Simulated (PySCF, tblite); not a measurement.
# C7H13P: geometry, infrared bands and NMR shifts

What infrared bands and NMR shifts should C7H13P (`C[C@@H]1CP1C1CCC1`) show?

Programs: tblite 0.8.0 and PySCF 2.14.0, with density-fitted response routines of our own. Each step states its level of theory. These are calculated values for one molecule in the gas phase, unless marked as measured. Atoms are numbered from 0 throughout.

## 1. The starting structure

21 atoms, charge 0, multiplicity 1; geometry from: force field or distance geometry start.

Bonds of the start (Å): C0–C1 1.51, C1–C2 1.49, C2–P3 1.83, P3–C4 1.87, C4–C5 1.56, C5–C6 1.54, C6–C7 1.55, P3–C1 1.83, C7–C4 1.55, C0–H8 1.09, C0–H9 1.09, C0–H10 1.10, C1–H11 1.08, C2–H12 1.08, C2–H13 1.09, C4–H14 1.11, C5–H15 1.08, C5–H16 1.10, C6–H17 1.09, C6–H18 1.10, C7–H19 1.09, C7–H20 1.10.

## 2. Geometry optimisation with GFN2-xTB

What the job is given:

```
{"job": {"kind": "relax", "xc": "GFN2-xTB", "basis": "xTB"}, "charge": 0, "multiplicity": 1}
C      3.014700    -0.948100     0.039200
C      1.795100    -0.166900    -0.380200
C      1.815700     1.315700    -0.280100
P      0.705400     0.505300     0.931200
C     -0.923900     0.532000     0.019900
C     -1.475000    -0.779300    -0.609600
C     -2.882300    -0.265500    -0.262300
C     -2.217300     0.567600     0.864400
H      3.721300    -0.998000    -0.790700
H      3.521800    -0.501300     0.900000
H      2.726000    -1.973000     0.302900
H      1.315300    -0.631100    -1.225900
H      2.670200     1.811700     0.150800
H      1.337100     1.887800    -1.076900
H     -0.899000     1.369700    -0.706500
H     -1.277300    -0.917800    -1.661300
H     -1.192100    -1.691700    -0.068700
H     -3.342700     0.332100    -1.048200
H     -3.597100    -1.025100     0.075400
H     -2.654400     1.553200     1.034100
H     -2.170400     0.039600     1.823100
```

Started as:

```sh
OMP_NUM_THREADS=1 python probes_run.py task.json out
```

This one command runs all jobs of the session in turn.

The log of the run:

```text
step      E/eV     max force
  0    -655.39134    1.195
  1    -655.45015    0.508
  2    -655.47912    0.392
  3    -655.49858    0.215
  4    -655.50359    0.149
  5    -655.50647    0.105
  6    -655.50838    0.102
  7    -655.51079    0.128
  8    -655.51297    0.106
  9    -655.51477    0.128
 10    -655.51625    0.112
 11    -655.51789    0.111
 12    -655.51982    0.122
 13    -655.52203    0.122
 14    -655.52423    0.120
 15    -655.52621    0.110
 16    -655.52809    0.131
 17    -655.53003    0.121
 18    -655.53204    0.096
 19    -655.53393    0.102
 20    -655.53539    0.088
 21    -655.53640    0.074
 22    -655.53728    0.062
 23    -655.53840    0.081
 24    -655.53988    0.108
 25    -655.54153    0.097
 26    -655.54307    0.100
 27    -655.54455    0.092
 28    -655.54617    0.112
 29    -655.54795    0.132
 30    -655.54949    0.088
 31    -655.55053    0.080
 32    -655.55124    0.074
 33    -655.55192    0.083
 34    -655.55260    0.068
 35    -655.55312    0.052
 36    -655.55347    0.057
 37    -655.55381    0.073
 38    -655.55423    0.102
 39    -655.55479    0.088
 40    -655.55549    0.051
 41    -655.55599    0.047
 42    -655.55640    0.055
 43    -655.55699    0.063
 44    -655.55765    0.060
 45    -655.55834    0.069
 46    -655.55897    0.062
 47    -655.55953    0.058
 48    -655.55997    0.049
 49    -655.56026    0.064
 50    -655.56053    0.033
 51    -655.56077    0.027
 52    -655.56091    0.032
 53    -655.56106    0.037
 54    -655.56117    0.027
 55    -655.56126    0.019
 56    -655.56133    0.018
 57    -655.56139    0.020
 58    -655.56145    0.022
 59    -655.56152    0.017
 60    -655.56157    0.016
 61    -655.56161    0.014
 62    -655.56164    0.014
 63    -655.56168    0.011
 64    -655.56172    0.012
 65    -655.56176    0.014
 66    -655.56179    0.015
 67    -655.56184    0.015
 68    -655.56189    0.018
 69    -655.56194    0.018
 70    -655.56201    0.018
 71    -655.56210    0.022
 72    -655.56223    0.030
 73    -655.56239    0.029
 74    -655.56254    0.026
 75    -655.56265    0.030
 76    -655.56278    0.032
 77    -655.56296    0.034
 78    -655.56322    0.036
 79    -655.56347    0.034
 80    -655.56363    0.031
 81    -655.56373    0.022
 82    -655.56382    0.021
 83    -655.56389    0.017
 84    -655.56395    0.017
 85    -655.56401    0.018
 86    -655.56408    0.020
 87    -655.56416    0.027
 88    -655.56428    0.033
 89    -655.56441    0.030
 90    -655.56454    0.026
 91    -655.56464    0.016
 92    -655.56471    0.016
 93    -655.56477    0.017
 94    -655.56484    0.018
 95    -655.56496    0.025
 96    -655.56512    0.032
 97    -655.56528    0.034
 98    -655.56545    0.025
 99    -655.56562    0.026
100    -655.56585    0.029
101    -655.56611    0.035
102    -655.56637    0.046
103    -655.56661    0.033
104    -655.56694    0.032
105    -655.56724    0.042
106    -655.56762    0.051
107    -655.56800    0.041
108    -655.56840    0.031
109    -655.56879    0.039
110    -655.56886    0.051
111    -655.56926    0.072
112    -655.56946    0.030
113    -655.56960    0.028
114    -655.56973    0.025
115    -655.57009    0.033
116    -655.57026    0.034
117    -655.57046    0.025
118    -655.57060    0.028
119    -655.57075    0.026
120    -655.57092    0.026
121    -655.57106    0.030
122    -655.57116    0.029
123    -655.57133    0.030
124    -655.57154    0.031
125    -655.57182    0.031
126    -655.57208    0.039
127    -655.57214    0.051
128    -655.57246    0.025
129    -655.57259    0.019
130    -655.57274    0.019
131    -655.57286    0.022
132    -655.57301    0.030
133    -655.57314    0.042
134    -655.57328    0.033
135    -655.57341    0.028
136    -655.57352    0.020
137    -655.57362    0.019
138    -655.57373    0.018
139    -655.57384    0.020
140    -655.57394    0.020
141    -655.57405    0.019
142    -655.57416    0.022
143    -655.57427    0.021
144    -655.57436    0.018
145    -655.57444    0.016
146    -655.57450    0.016
147    -655.57456    0.016
148    -655.57463    0.019
149    -655.57469    0.018
150    -655.57476    0.016
151    -655.57484    0.017
152    -655.57493    0.017
153    -655.57503    0.019
154    -655.57512    0.020
155    -655.57521    0.020
156    -655.57532    0.022
157    -655.57548    0.026
158    -655.57561    0.026
159    -655.57575    0.028
160    -655.57586    0.025
161    -655.57595    0.025
162    -655.57599    0.022
163    -655.57605    0.011
164    -655.57607    0.010
```

The steps of the relaxation: (not every step is listed)

```
step  energy from step 0 (eV)  largest force (eV/Å)
   0                   0.0000                1.1955
   1                  -0.0588                0.5078
   2                  -0.0878                0.3923
   3                  -0.1072                0.2147
   4                  -0.1123                0.1492
   5                  -0.1151                0.1055
   6                  -0.1170                0.1018
   7                  -0.1195                0.1275
   8                  -0.1216                0.1060
  23                  -0.1471                0.0806
  38                  -0.1629                0.1016
  53                  -0.1697                0.0372
  68                  -0.1705                0.0176
  83                  -0.1726                0.0169
  98                  -0.1741                0.0249
 113                  -0.1783                0.0275
 128                  -0.1811                0.0255
 143                  -0.1829                0.0215
 158                  -0.1843                0.0264
 159                  -0.1844                0.0284
 160                  -0.1845                0.0254
 161                  -0.1846                0.0248
 162                  -0.1847                0.0217
 163                  -0.1847                0.0115
 164                  -0.1847                0.0095
```

Distances of close pairs at the start and the end, largest changes first:

```csv
bond,before (Å),after (Å),change (Å)
C1–P3,1.833,1.856,+0.023
C1–C2,1.486,1.504,+0.018
C4–H14,1.109,1.093,-0.016
C6–C7,1.551,1.535,-0.016
C2–P3,1.832,1.847,+0.015
C4–C5,1.555,1.542,-0.013
C5–H15,1.079,1.089,+0.010
C2–H13,1.091,1.082,-0.009
```

The next job starts from the end point, and lists it.

## 3. Infrared spectrum with GFN2-xTB

What the job is given:

```
{"job": {"kind": "ir", "xc": "GFN2-xTB", "basis": "xTB"}, "charge": 0, "multiplicity": 1}
C      3.172767    -0.855342    -0.181253
C      1.899145    -0.090401    -0.441898
C      1.731102     1.265106     0.188742
P      0.604317    -0.021460     0.885343
C     -0.902301     0.260538    -0.185531
C     -1.727318    -1.000635    -0.512300
C     -2.997967    -0.276377    -0.046730
C     -2.131759     0.849509     0.534788
H      3.983083    -0.462385    -0.796124
H      3.461254    -0.768967     0.864457
H      3.044410    -1.910039    -0.416870
H      1.529490    -0.195504    -1.458137
H      2.527628     1.597376     0.841993
H      1.297617     2.063955    -0.398738
H     -0.633323     0.826415    -1.080786
H     -1.709341    -1.322692    -1.551991
H     -1.465315    -1.847107     0.121676
H     -3.622778     0.056713    -0.873716
H     -3.616969    -0.815698     0.667487
H     -2.408420     1.863117     0.250410
H     -2.044241     0.800821     1.619801
```

The log of the run:

```text
mode    cm-1     km/mol
  1      19.0      0.47
  2      67.2      0.18
  3     113.5      0.04
  4     169.9      0.24
  5     193.1      0.01
  6     258.8      0.20
  7     278.6      0.22
  8     308.9      0.06
  9     411.0      0.41
 10     591.4     15.19
 11     669.1      3.39
 12     690.1      8.74
 13     755.6      4.01
 14     805.6      1.41
 15     821.2      5.38
 16     835.3      3.04
 17     878.6      3.96
 18     950.1      7.43
 19     973.5      2.36
 20     983.9      0.41
 21     994.2     10.97
 22     997.8      1.90
 23    1037.3      0.06
 24    1048.6      3.99
 25    1059.9      0.77
 26    1076.5     21.06
 27    1101.2      0.76
 28    1150.9      2.26
 29    1171.8      7.20
 30    1184.8      0.03
 31    1185.6      1.79
 32    1211.9      0.19
 33    1225.7      7.85
 34    1249.3      0.51
 35    1261.0      0.32
 36    1267.3      1.81
 37    1317.8      4.31
 38    1409.7      2.07
 39    1417.9      1.45
 40    1472.0      0.26
 41    1472.8      0.18
 42    1490.6      2.17
 43    1493.1      0.01
 44    1494.2      2.66
 45    2927.1     18.90
 46    2984.1     11.15
 47    2988.7      0.81
 48    2993.4     41.39
 49    2996.0     17.38
 50    3001.7      3.07
 51    3003.5     77.07
 52    3010.0     89.67
 53    3012.9     64.77
 54    3025.0     34.68
 55    3029.4     15.47
 56    3042.2     11.77
 57    3058.3     25.29
```

The strongest bands and the atoms that carry them (share of the mass-weighted mode):

```
cm⁻¹  km/mol                                atoms
1076    21.1  H8 29 %, C1 20 %, H10 17 %, C0 16 %
2927    18.9                             H14 91 %
2993    41.4                    H8 76 %, H11 14 %
3004    77.1         H19 42 %, H15 28 %, H20 17 %
3010    89.7                             H18 55 %
3013    64.8                   H17 57 %, H18 25 %
3025    34.7                    H10 70 %, H9 19 %
3058    25.3                   H12 71 %, H13 18 %
```

## 4. NMR shieldings: PBE0/pcSseg-1

Same as in step 3 but for these lines:

```diff
@@ -1,2 +1,2 @@
-{"job": {"kind": "ir", "xc": "GFN2-xTB", "basis": "xTB"}, "charge": 0, "multiplicity": 1}
+{"job": {"kind": "nmr", "xc": "PBE0", "basis": "pcSseg-1"}, "charge": 0, "multiplicity": 1}
 C      3.172767    -0.855342    -0.181253
```

Level: GIAO PBE0/pcSseg-1 NMR shielding, non-relativistic, gas phase.

The log of the run:

```text
coarse grid: 17288 points
cycle   1  E = -615.2558718012  dE =  9.582e-01  |g| = 4.311e-01  |ddm| = 4.151e+00
cycle   2  E = -615.2392511591  dE =  1.662e-02  |g| = 5.096e-01  |ddm| = 8.514e-01
cycle   3  E = -615.3067419649  dE = -6.749e-02  |g| = 5.454e-02  |ddm| = 5.175e-01
cycle   4  E = -615.3073474521  dE = -6.055e-04  |g| = 2.908e-02  |ddm| = 1.230e-01
cycle   5  E = -615.3075599603  dE = -2.125e-04  |g| = 7.196e-03  |ddm| = 4.107e-02
cycle   6  E = -615.3075704279  dE = -1.047e-05  |g| = 2.992e-03  |ddm| = 9.640e-03
cycle   7  E = -615.3075727019  dE = -2.274e-06  |g| = 3.560e-04  |ddm| = 3.389e-03
final grid: 160224 points
cycle   8  E = -615.3597038210  dE = -5.302e-05  |g| = 1.093e-02  |ddm| = 4.043e-02
cycle   9  E = -615.3596815332  dE =  2.229e-05  |g| = 1.436e-02  |ddm| = 2.316e-02
cycle  10  E = -615.3597347002  dE = -5.317e-05  |g| = 1.098e-03  |ddm| = 1.484e-02
cycle  11  E = -615.3597350121  dE = -3.120e-07  |g| = 3.476e-04  |ddm| = 2.047e-03
cycle  12  E = -615.3597350402  dE = -2.803e-08  |g| = 1.061e-04  |ddm| = 4.015e-04
cycle  13  E = -615.3597350428  dE = -2.671e-09  |g| = 3.138e-05  |ddm| = 1.559e-04
cycle  14  E = -615.3597350431  dE = -2.581e-10  |g| = 6.155e-06  |ddm| = 3.923e-05
converged SCF energy = -615.3597350431

GIAO shielding tensors (ppm)
atom      isotropic    diamagn.    paramagn.     s11        s22        s33       span
  0 C      165.465     243.547     -78.083    152.335    155.261    188.799     36.464
  1 C      167.523     258.372     -90.849    129.867    165.158    207.544     77.677
  2 C      167.525     258.509     -90.984    143.218    157.657    201.702     58.484
  3 P      544.158     968.240    -424.082    313.339    377.206    941.930    628.591
  4 C      145.894     250.392    -104.497    134.047    136.288    167.348     33.300
  5 C      160.029     248.067     -88.037    146.824    149.033    184.232     37.408
  6 C      166.981     254.214     -87.233    154.822    165.243    180.878     26.056
  7 C      160.340     249.311     -88.971    148.111    149.614    183.294     35.183
  8 H       30.083      27.040       3.043     24.619     27.271     38.359     13.739
  9 H       31.545      29.486       2.059     26.523     29.475     38.637     12.114
 10 H       29.932      28.862       1.070     24.688     27.702     37.407     12.719
 11 H       30.709      35.396      -4.687     23.774     30.074     38.280     14.505
 12 H       31.326      33.057      -1.731     25.787     27.064     41.127     15.340
 13 H       30.800      33.927      -3.126     24.866     28.173     39.362     14.496
 14 H       30.592      35.169      -4.577     26.211     31.124     34.442      8.230
 15 H       29.563      31.322      -1.760     25.561     27.788     35.339      9.779
 16 H       29.669      31.575      -1.906     26.111     30.020     32.877      6.766
 17 H       29.636      30.077      -0.441     26.427     26.803     35.678      9.251
 18 H       29.732      29.324       0.408     25.977     26.511     36.707     10.730
 19 H       29.596      30.707      -1.111     25.780     27.326     35.683      9.904
 20 H       29.683      31.189      -1.505     26.088     29.592     33.371      7.282
```

Run time: 36 s. Hardware: 1 thread of Arm Neoverse V1, shared host; peak memory 0.92 GiB.

Shifts follow as δ = σ(reference) − σ, with reference shieldings (ppm) from runs at the same level and on the same kind of geometry: 1H TMS 31.72, 13C TMS 186.9, 31P H3PO4 318.4. The references are single molecules in the gas phase, so shifts against H2O, NH3, PH3, H3PO4 or CFCl3 are not on the usual liquid scales and can be off by tens of ppm. Atoms listed in one row are averaged.

```csv
atoms,environment,σ (ppm),δ (ppm),δ scaled to CDCl3
C4,sp3 CH bonded to P,145.9,41.0,38.1
C5,sp3 CH2 in a ring,160.0,26.9,24.3
C7,sp3 CH2 in a ring,160.3,26.6,24.0
C0,methyl carbon,165.5,21.5,19.0
C6,sp3 CH2 in a ring,167.0,19.9,17.6
C1,three-membered-ring carbon,167.5,19.4,17.0
C2,three-membered-ring carbon,167.5,19.4,17.0
H15,hydrogen on an sp3 CH2 in a ring,29.56,2.15,2.14
H19,hydrogen on an sp3 CH2 in a ring,29.60,2.12,2.10
H17,hydrogen on an sp3 CH2 in a ring,29.64,2.08,2.07
H16,hydrogen on an sp3 CH2 in a ring,29.67,2.05,2.04
H20,hydrogen on an sp3 CH2 in a ring,29.68,2.03,2.02
H18,hydrogen on an sp3 CH2 in a ring,29.73,1.99,1.98
"H8, H9, H10",hydrogen on a methyl carbon,30.52,1.20,1.23
H14,hydrogen on an sp3 CH bonded to P,30.59,1.12,1.17
H11,hydrogen on a three-membered-ring carbon,30.71,1.01,1.06
H13,hydrogen on a three-membered-ring carbon,30.80,0.92,0.97
H12,hydrogen on a three-membered-ring carbon,31.33,0.39,0.47
P3,"phosphorus bonded to 3 C, in a 3-membered ring",544.2,-225.8,–
```

The scaled column applies a straight-line fit of computed shieldings to shifts measured in CDCl3 (root-mean-square error 0.16 ppm for H, 1.9 ppm for C).

The run also stored atomic charges by several schemes (e):

```csv
atoms,Mulliken,IAO,Hirshfeld,ESP fit
C0,-0.16,-0.41,-0.12,-0.64
C1,-0.48,-0.26,-0.07,0.20
C2,-0.32,-0.44,-0.13,-0.35
P3,0.38,0.37,0.11,-0.31
C4,-0.53,-0.28,-0.07,0.47
C5,-0.14,-0.26,-0.08,-0.29
C6,-0.23,-0.26,-0.07,0.00
C7,-0.14,-0.26,-0.08,-0.24
```

Mayer bond orders: C0–C1 1.03, C1–C2 0.94, C2–P3 0.93, P3–C4 0.92, C4–C5 0.99, C5–C6 1.05, C6–C7 1.05, P3–C1 0.91, C7–C4 0.99.

Ring of atoms C1, C2, P3: NICS(0) -38.6, NICS(1) -9.9, NICS(1)zz -24.1 ppm (means of both faces).

In rings of three or four atoms NICS is ruled by the nearby σ bonds, so it says little on aromaticity.

Ring of atoms C4, C5, C6, C7: NICS(0) 1.2, NICS(1) 0.0, NICS(1)zz 5.7 ppm (means of both faces).

## 5. Summary of results

| quantity | value |
| --- | --- |
| strongest single infrared mode (GFN2-xTB) | 3010 cm⁻¹, 90 km/mol |
| zero-point energy (GFN2-xTB) | 113.8 kcal/mol |
| 13C shifts against TMS (PBE0/pcSseg-1) | 41.0, 26.9, 26.6, 21.5, 19.9, 19.4, 19.4 ppm |
| 1H shifts against TMS (PBE0/pcSseg-1, means over atoms taken as alike) | 2.15, 2.12, 2.08, 2.05, 2.03, 1.99, 1.20, 1.12, 1.01, 0.92, 0.39 ppm |
| 31P shifts against H3PO4 (PBE0/pcSseg-1) | -225.8 ppm |

In words: Over 164 steps the energy fell by 0.185 eV; of the close pairs, C1–P3 changed most, 1.833 to 1.856 Å. No mode is imaginary among the 57: a minimum at this level. Unscaled tight-binding wavenumbers are off by several per cent, some by more. Its intensities can rank the bands wrongly. At PBE0/pcSseg-1: Shielding is most anisotropic at P3 (span 629 ppm, paramagnetic term -424 ppm).
